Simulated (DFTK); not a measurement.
# BIr under changes of volume

One of the cells (10.240 Å³/atom); the others are scaled copies at fixed shape and fractional positions:

```
CELL_PARAMETERS angstrom
2.73593 0.00000 0.00000
0.00000 2.73593 0.00000
0.00000 0.00000 2.73593
ATOMIC_POSITIONS crystal
B 0.50000 0.50000 0.50000
Ir 0.00000 0.00000 0.00000
```

The cell was built by a generator and needn't be a form met in nature.

* Program: DFTK 0.8.2
* Functional: PBE
* Potentials or basis: dojo.nc.sr.pbe.v0_4_1.standard.upf (PBE)
* Cutoff: 1034 eV
* k mesh: 10 × 10 × 10
* Occupations: fermi-dirac, width 0.05 eV
* Spin: no spin polarisation

```csv
volume (Å³/atom),energy over the lowest point (meV/atom),pressure (GPa)
9.625,?,?
9.830,18.23,15.0
10.035,4.24,7.0
10.240,0.00,-0.3
10.444,4.46,-6.7
10.649,16.71,-12.5
10.854,35.94,-17.6
```

Q: What does the run at 9.625 Å³/atom give?

A: Energy over the lowest point 43.15 meV/atom; pressure 24.1 GPa.

Worked out: A Birch-Murnaghan fit of order 3 (a polynomial in V^(-2/3)) to the other rows has its minimum at 10.23 Å³/atom with B0 = V·E''(V) = 341 GPa and B' = 4.6. It gives 43.16 meV/atom at 9.625 Å³/atom, against the run's 43.15, and -dE/dV = 24.1 GPa, against 24.1.

Energies are extrapolated to zero smearing.

Time and hardware: 7 timed runs behind this (PBE single point; inputs of 2 atoms) took 12 to 14 s of wall time each (median 13 s), on one thread of AMD EPYC 9R45 (Zen 5). Launch command: `julia --threads=1 run.jl`. The hosts were shared with other jobs, which can slow a run.
